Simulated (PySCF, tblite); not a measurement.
**C₄H₁₁ClSeSi₂: geometry, infrared bands and NMR shifts**

Wanted: the infrared bands and NMR shifts of C₄H₁₁ClSeSi₂ (`C=C(C)[SiH2]C[Se][SiH2]Cl`), by calculation.

Computed with tblite 0.8.0 and PySCF 2.14.0, with density-fitted response routines of our own, on a single molecule in the gas phase. Atoms count from 0, in the outputs and in this text.

### 1 Starting geometry

19 atoms, charge 0, multiplicity 1; geometry from: force field or distance geometry start.

Bonds of the start (Å): C0–C1 1.33, C1–C2 1.49, C1–Si3 1.85, Si3–C4 1.85, C4–Se5 1.94, Se5–Si6 2.29, Si6–Cl7 2.12, C0–H8 1.08, C0–H9 1.09, C2–H10 1.12, C2–H11 1.11, C2–H12 1.12, Si3–H13 1.48, Si3–H14 1.49, C4–H15 1.12, C4–H16 1.11, Si6–H17 1.48, Si6–H18 1.45.

### 2 Optimising the geometry with GFN2-xTB

What the job is given:

```
{"job": {"kind": "relax", "xc": "GFN2-xTB", "basis": "xTB"}, "charge": 0, "multiplicity": 1}
C     -1.803500    -1.607400    -0.614100
C     -2.025800    -0.405600    -0.091000
C     -3.366400     0.243400    -0.152200
Si    -0.667200     0.516200     0.767800
C      0.908300     0.570200    -0.195300
Se     2.309200     1.013500     1.075100
Si     4.238000    -0.028800     0.425000
Cl     5.627700     1.527200     0.061600
H     -0.810200    -2.025300    -0.524600
H     -2.571400    -2.187200    -1.121300
H     -3.947900    -0.309900    -0.931500
H     -3.921900     0.185800     0.808900
H     -3.272600     1.333400    -0.390700
H     -0.354500    -0.038700     2.099200
H     -1.075800     1.933900     0.998000
H      0.861200     1.349800    -1.000300
H      1.172800    -0.399000    -0.668800
H      4.719700    -0.855100     1.550900
H      3.970600    -0.807100    -0.764300
```

On the command line:

```sh
$ OMP_NUM_THREADS=1 python probes_run.py task.json out
```

One launch serves the whole session: the jobs run in the order shown.

The log of the run:

```text
step      E/eV     max force
  0    -690.28660    2.040
  1    -690.44418    0.958
  2    -690.50475    0.505
  3    -690.52873    0.461
  4    -690.54798    0.437
  5    -690.55965    0.314
  6    -690.56809    0.210
  7    -690.57466    0.204
  8    -690.57950    0.173
  9    -690.58332    0.176
 10    -690.58799    0.171
 11    -690.59381    0.223
 12    -690.60061    0.257
 13    -690.60754    0.215
 14    -690.61400    0.205
 15    -690.61958    0.187
 16    -690.62419    0.177
 17    -690.62745    0.126
 18    -690.62956    0.120
 19    -690.63162    0.127
 20    -690.63412    0.151
 21    -690.63685    0.144
 22    -690.63935    0.118
 23    -690.64142    0.130
 24    -690.64342    0.167
 25    -690.64593    0.178
 26    -690.64847    0.127
 27    -690.65019    0.087
 28    -690.65135    0.091
 29    -690.65250    0.110
 30    -690.65393    0.121
 31    -690.65564    0.138
 32    -690.65733    0.108
 33    -690.65892    0.131
 34    -690.66058    0.141
 35    -690.66244    0.132
 36    -690.66443    0.114
 37    -690.66632    0.109
 38    -690.66793    0.090
 39    -690.66938    0.085
 40    -690.67095    0.084
 41    -690.67271    0.097
 42    -690.67461    0.123
 43    -690.67641    0.101
 44    -690.67781    0.076
 45    -690.67887    0.070
 46    -690.67989    0.079
 47    -690.68103    0.094
 48    -690.68227    0.082
 49    -690.68339    0.075
 50    -690.68434    0.078
 51    -690.68534    0.087
 52    -690.68651    0.081
 53    -690.68720    0.204
 54    -690.68896    0.108
 55    -690.69042    0.079
 56    -690.69261    0.106
 57    -690.69452    0.123
 58    -690.69728    0.116
 59    -690.69936    0.087
 60    -690.70091    0.084
 61    -690.70241    0.102
 62    -690.70214    0.194
 63    -690.70565    0.131
 64    -690.70702    0.081
 65    -690.70925    0.060
 66    -690.70989    0.080
 67    -690.71179    0.106
 68    -690.71318    0.084
 69    -690.71490    0.079
 70    -690.71643    0.092
 71    -690.71814    0.106
 72    -690.71978    0.093
 73    -690.72108    0.100
 74    -690.72229    0.128
 75    -690.72320    0.057
 76    -690.72403    0.058
 77    -690.72460    0.081
 78    -690.72613    0.092
 79    -690.72774    0.102
 80    -690.72953    0.075
 81    -690.73092    0.065
 82    -690.73212    0.066
 83    -690.73336    0.083
 84    -690.73492    0.094
 85    -690.73690    0.090
 86    -690.73938    0.130
 87    -690.74217    0.114
 88    -690.74528    0.109
 89    -690.74782    0.106
 90    -690.74896    0.089
 91    -690.75025    0.079
 92    -690.75134    0.085
 93    -690.75311    0.112
 94    -690.75428    0.088
 95    -690.75541    0.064
 96    -690.75616    0.062
 97    -690.75690    0.050
 98    -690.75753    0.063
 99    -690.75805    0.040
100    -690.75835    0.037
101    -690.75857    0.041
102    -690.75880    0.041
103    -690.75919    0.041
104    -690.75957    0.036
105    -690.75984    0.037
106    -690.75999    0.029
107    -690.76010    0.022
108    -690.76024    0.031
109    -690.76043    0.032
110    -690.76060    0.025
111    -690.76073    0.027
112    -690.76086    0.023
113    -690.76105    0.027
114    -690.76128    0.035
115    -690.76151    0.033
116    -690.76169    0.024
117    -690.76181    0.023
118    -690.76192    0.024
119    -690.76207    0.030
120    -690.76225    0.035
121    -690.76245    0.034
122    -690.76262    0.026
123    -690.76274    0.026
124    -690.76286    0.031
125    -690.76302    0.035
126    -690.76325    0.033
127    -690.76353    0.037
128    -690.76388    0.043
129    -690.76438    0.064
130    -690.76510    0.077
131    -690.76600    0.073
132    -690.76691    0.064
133    -690.76767    0.061
134    -690.76820    0.051
135    -690.76853    0.046
136    -690.76879    0.040
137    -690.76899    0.046
138    -690.76923    0.041
139    -690.76944    0.024
140    -690.76962    0.023
141    -690.76977    0.023
142    -690.76992    0.022
143    -690.77004    0.021
144    -690.77015    0.024
145    -690.77027    0.026
146    -690.77040    0.026
147    -690.77053    0.022
148    -690.77063    0.018
149    -690.77071    0.020
150    -690.77077    0.015
151    -690.77083    0.021
152    -690.77088    0.019
153    -690.77093    0.014
154    -690.77098    0.012
155    -690.77102    0.011
156    -690.77104    0.010
157    -690.77106    0.009
```

Hardware: 1 thread of Arm Neoverse N1, shared host.

Relaxation path: (not every step is listed)

```csv
step,energy from step 0 (eV),largest force (eV/Å)
0,0.0000,2.0399
1,-0.1576,0.9583
2,-0.2181,0.5047
3,-0.2421,0.4611
4,-0.2614,0.4373
5,-0.2731,0.3137
6,-0.2815,0.2099
7,-0.2881,0.2040
8,-0.2929,0.1728
22,-0.3528,0.1180
36,-0.3778,0.1142
50,-0.3977,0.0784
64,-0.4204,0.0812
78,-0.4395,0.0922
92,-0.4647,0.0854
106,-0.4734,0.0287
120,-0.4756,0.0351
134,-0.4816,0.0505
148,-0.4840,0.0181
152,-0.4843,0.0193
153,-0.4843,0.0139
154,-0.4844,0.0115
155,-0.4844,0.0106
156,-0.4844,0.0103
157,-0.4845,0.0090
```

Distances of close pairs at the start and the end, largest changes first:

| bond | before (Å) | after (Å) | change (Å) |
| --- | --- | --- | --- |
| Si6–Cl7 | 2.118 | 2.007 | -0.111 |
| Si3–C4 | 1.847 | 1.906 | +0.059 |
| C1–Si3 | 1.853 | 1.890 | +0.037 |
| C4–H15 | 1.122 | 1.088 | -0.033 |
| C2–H12 | 1.120 | 1.088 | -0.032 |
| C2–H10 | 1.119 | 1.088 | -0.031 |
| C4–Se5 | 1.942 | 1.970 | +0.027 |
| Si3–H14 | 1.493 | 1.469 | -0.024 |

The end geometry stands in the next job.

### 3 Vibrational analysis with GFN2-xTB

What the job is given:

```
{"job": {"kind": "ir", "xc": "GFN2-xTB", "basis": "xTB"}, "charge": 0, "multiplicity": 1}
C     -1.695923    -1.408144    -0.879391
C     -2.001761    -0.328887    -0.170254
C     -3.425578     0.098115     0.010052
Si    -0.721294     0.772282     0.678382
C      1.019594     0.098460     0.292462
Se     2.384030     1.243873     1.132860
Si     4.165830     0.221050     0.177353
Cl     5.824904     1.219860     0.702874
H     -0.678734    -1.733131    -1.020911
H     -2.452740    -2.017954    -1.350891
H     -4.111793    -0.568751    -0.507423
H     -3.678637     0.111826     1.068499
H     -3.561877     1.108554    -0.370255
H     -0.924374     0.764992     2.133370
H     -0.816860     2.146186     0.167194
H      1.224986     0.095152    -0.776203
H      1.165146    -0.907662     0.681023
H      4.262242    -1.162191     0.639402
H      4.013036     0.255619    -1.275717
```

The log of the run:

```text
mode    cm-1     km/mol
  1      18.4      0.04
  2      32.2      2.62
  3      38.9      0.25
  4      43.3      0.38
  5      74.9      0.58
  6      97.6      0.40
  7     129.0      0.05
  8     135.2      0.72
  9     148.5      1.93
 10     272.9      1.05
 11     313.3      0.29
 12     376.7     24.10
 13     390.6      5.01
 14     457.8     22.34
 15     476.4     72.62
 16     522.3     93.99
 17     546.8      0.93
 18     567.0     12.37
 19     572.9     14.36
 20     640.7      8.53
 21     664.8    819.08
 22     683.2      2.63
 23     710.3     97.89
 24     717.9     60.73
 25     755.6    229.79
 26     771.0    195.09
 27     785.4    309.74
 28     910.9     22.91
 29     964.9      7.10
 30    1013.4     20.97
 31    1034.1     13.65
 32    1040.1      0.24
 33    1123.9      9.21
 34    1219.9      4.30
 35    1399.4      3.98
 36    1417.1     10.25
 37    1425.2     10.17
 38    1480.1      8.33
 39    1489.6      2.97
 40    1681.2      6.95
 41    2213.6    308.64
 42    2219.4    109.00
 43    2235.4    265.76
 44    2260.3    128.64
 45    2978.2     10.53
 46    2980.1     22.64
 47    3012.9     28.53
 48    3025.5     33.07
 49    3028.8     23.39
 50    3068.1     52.36
 51    3108.9     46.86
```

Which atoms move in the most intense modes:

```csv
cm⁻¹,km/mol,atoms
665,819.1,"H18 47 %, H17 44 %"
756,229.8,"C4 28 %, Si3 26 %, H13 14 %, H14 14 %"
771,195.1,"H14 35 %, H13 34 %, Si3 15 %, C4 10 %"
785,309.7,"H18 46 %, H17 46 %"
2214,308.6,"H13 55 %, H14 40 %"
2219,109.0,"H14 56 %, H13 41 %"
2235,265.8,"H17 48 %, H18 47 %"
2260,128.6,"H18 49 %, H17 49 %"
```

### 4 NMR shieldings: PBE0/pcSseg-1

Same as in step 3 but for these lines:

```diff
@@ -1,2 +1,2 @@
-{"job": {"kind": "ir", "xc": "GFN2-xTB", "basis": "xTB"}, "charge": 0, "multiplicity": 1}
+{"job": {"kind": "nmr", "xc": "PBE0", "basis": "pcSseg-1"}, "charge": 0, "multiplicity": 1}
 C     -1.695923    -1.408144    -0.879391
```

With the program's defaults for keys left out, this is: GIAO PBE0/pcSseg-1 NMR shielding, non-relativistic, gas phase.

The log of the run:

```text
coarse grid: 74384 points
cycle   1  E = -3598.5820464062  dE = -3.916e-01  |g| = 7.707e-01  |ddm| = 4.084e+00
cycle   2  E = -3598.5781326162  dE =  3.914e-03  |g| = 5.749e-01  |ddm| = 9.170e-01
cycle   3  E = -3598.6359394005  dE = -5.781e-02  |g| = 1.414e-01  |ddm| = 6.225e-01
cycle   4  E = -3598.6410171977  dE = -5.078e-03  |g| = 4.226e-02  |ddm| = 1.758e-01
cycle   5  E = -3598.6414590687  dE = -4.419e-04  |g| = 1.268e-02  |ddm| = 4.795e-02
cycle   6  E = -3598.6414987735  dE = -3.970e-05  |g| = 2.140e-03  |ddm| = 1.203e-02
cycle   7  E = -3598.6414994519  dE = -6.784e-07  |g| = 1.343e-03  |ddm| = 2.936e-03
final grid: 152600 points
cycle   8  E = -3598.6415221662  dE =  8.636e-07  |g| = 2.283e-03  |ddm| = 3.358e-03
cycle   9  E = -3598.6415192303  dE =  2.936e-06  |g| = 4.048e-03  |ddm| = 5.216e-03
cycle  10  E = -3598.6415235310  dE = -4.301e-06  |g| = 1.629e-04  |ddm| = 3.321e-03
cycle  11  E = -3598.6415235379  dE = -6.909e-09  |g| = 2.204e-05  |ddm| = 1.634e-04
cycle  12  E = -3598.6415235380  dE = -1.191e-10  |g| = 6.539e-06  |ddm| = 2.448e-05
converged SCF energy = -3598.6415235380

GIAO shielding tensors (ppm)
atom      isotropic    diamagn.    paramagn.     s11        s22        s33       span
  0 C       52.375     255.962    -203.587    -60.418     68.968    148.575    208.993
  1 C       36.122     264.325    -228.203    -74.616      9.565    173.418    248.035
  2 C      159.349     244.719     -85.370    144.792    145.760    187.497     42.705
  3 Si     392.240     883.225    -490.985    347.820    380.481    448.420    100.601
  4 C      185.567     257.205     -71.638    177.183    178.560    200.959     23.776
  5 Se    2042.367    3000.469    -958.102   1730.133   1801.774   2595.194    865.061
  6 Si     349.452     876.859    -527.407    308.545    334.884    404.928     96.383
  7 Cl     991.570    1145.524    -153.954    945.243    973.649   1055.818    110.575
  8 H       26.302      35.586      -9.284     23.523     24.480     30.904      7.382
  9 H       25.618      31.330      -5.712     23.125     24.825     28.905      5.779
 10 H       29.663      27.671       1.992     25.861     28.041     35.088      9.227
 11 H       29.669      27.502       2.167     25.486     28.640     34.881      9.394
 12 H       29.665      27.878       1.787     25.459     28.753     34.782      9.322
 13 H       27.266      30.766      -3.500     22.864     27.313     31.619      8.755
 14 H       27.280      30.895      -3.616     22.831     27.490     31.518      8.686
 15 H       30.202      35.913      -5.711     22.269     30.225     38.112     15.843
 16 H       30.013      35.169      -5.156     21.934     29.739     38.368     16.434
 17 H       25.801      28.161      -2.360     20.950     25.036     31.417     10.466
 18 H       25.878      28.691      -2.814     21.113     25.301     31.218     10.105
```

It took 1.7 min on 1 thread of Arm Neoverse N1, shared host; peak memory 1.1 GiB.

The references, computed at this level on geometries of the same kind, shield at (ppm): ¹H TMS 31.72, ¹³C TMS 186.9, ²⁹Si TMS 349.2, ⁷⁷Se Me2Se 1758, ³⁵Cl HCl 950. Their shielding less the atom's gives the shift. The references are single molecules in the gas phase. Atoms listed in one row are averaged.

| atoms | environment | σ (ppm) | δ (ppm) |
| --- | --- | --- | --- |
| C1 | fully substituted alkene carbon | 36.1 | 150.8 |
| C0 | terminal =CH2 carbon | 52.4 | 134.6 |
| C2 | allylic methyl carbon | 159.3 | 27.6 |
| C4 | sp3 CH2 bonded to Se and Si | 185.6 | 1.4 |
| H9 | hydrogen on a terminal =CH2 carbon | 25.62 | 6.10 |
| H17, H18 | hydrogen on a silicon bonded to Cl, Se | 25.84 | 5.88 |
| H8 | hydrogen on a terminal =CH2 carbon | 26.30 | 5.41 |
| H13, H14 | hydrogen on a silicon bonded to 2 C | 27.27 | 4.44 |
| H10, H11, H12 | hydrogen on an allylic methyl carbon | 29.67 | 2.05 |
| H15, H16 | hydrogen on an sp3 CH2 bonded to Se and Si | 30.11 | 1.61 |
| Si6 | silicon bonded to Cl, Se, 2 H | 349.5 | -0.3 |
| Si3 | silicon bonded to 2 C, 2 H | 392.2 | -43.1 |
| Se5 | selenium bonded to C, Si | 2042 | -284 |
| Cl7 | chlorine bonded to Si | 992 | -42 |

The run also stored atomic charges by several schemes (e):

```csv
atoms,Mulliken,IAO,Hirshfeld,ESP fit
C0,-0.10,-0.30,-0.10,-0.49
C1,-0.60,-0.24,-0.08,0.08
C2,-0.18,-0.42,-0.12,-0.45
Si3,0.77,0.76,0.33,0.49
C4,-0.64,-0.65,-0.17,-0.75
Se5,-0.33,-0.10,-0.05,-0.11
Si6,0.69,0.68,0.29,0.18
Cl7,-0.30,-0.29,-0.11,-0.11
```

Mayer bond orders: C0–C1 1.97, C1–C2 1.05, C1–Si3 0.86, Si3–C4 0.84, C4–Se5 1.02, Se5–Si6 0.96, Si6–Cl7 0.99.

### 5 Outcome

| quantity | value |
| --- | --- |
| strongest single infrared mode (GFN2-xTB) | 665 cm⁻¹, 819 km/mol |
| zero-point energy (GFN2-xTB) | 81.9 kcal/mol |
| ¹³C shifts against TMS (PBE0/pcSseg-1) | 150.8, 134.6, 27.6, 1.4 ppm |
| ¹H shifts against TMS (PBE0/pcSseg-1, means over atoms taken as alike) | 6.10, 5.88, 5.41, 4.44, 2.05, 1.61 ppm |
| ²⁹Si shifts against TMS (PBE0/pcSseg-1) | -0.3, -43.1 ppm |
| ⁷⁷Se shifts against Me2Se (PBE0/pcSseg-1) | -284 ppm |
| ³⁵Cl shifts against HCl (PBE0/pcSseg-1) | -42 ppm |

Over 157 steps the energy fell by 0.484 eV; of the close pairs, Si6–Cl7 changed most, 2.118 to 2.007 Å. All 51 modes are real, so the xTB geometry is a minimum. The strongest single mode, at 665 cm⁻¹, moves mainly H18 and H17. Unscaled tight-binding wavenumbers are off by several per cent, some by more. Its intensities can rank the bands wrongly. The most deshielded carbon is C1 (fully substituted alkene carbon), at 150.8 ppm: as expected for a trigonal carbon in a double bond. At PBE0/pcSseg-1: Shielding is most anisotropic at Se5 (span 865 ppm, paramagnetic term -958 ppm). Spin-orbit coupling is left out, which matters for shieldings and couplings at and beside the heavy atoms.
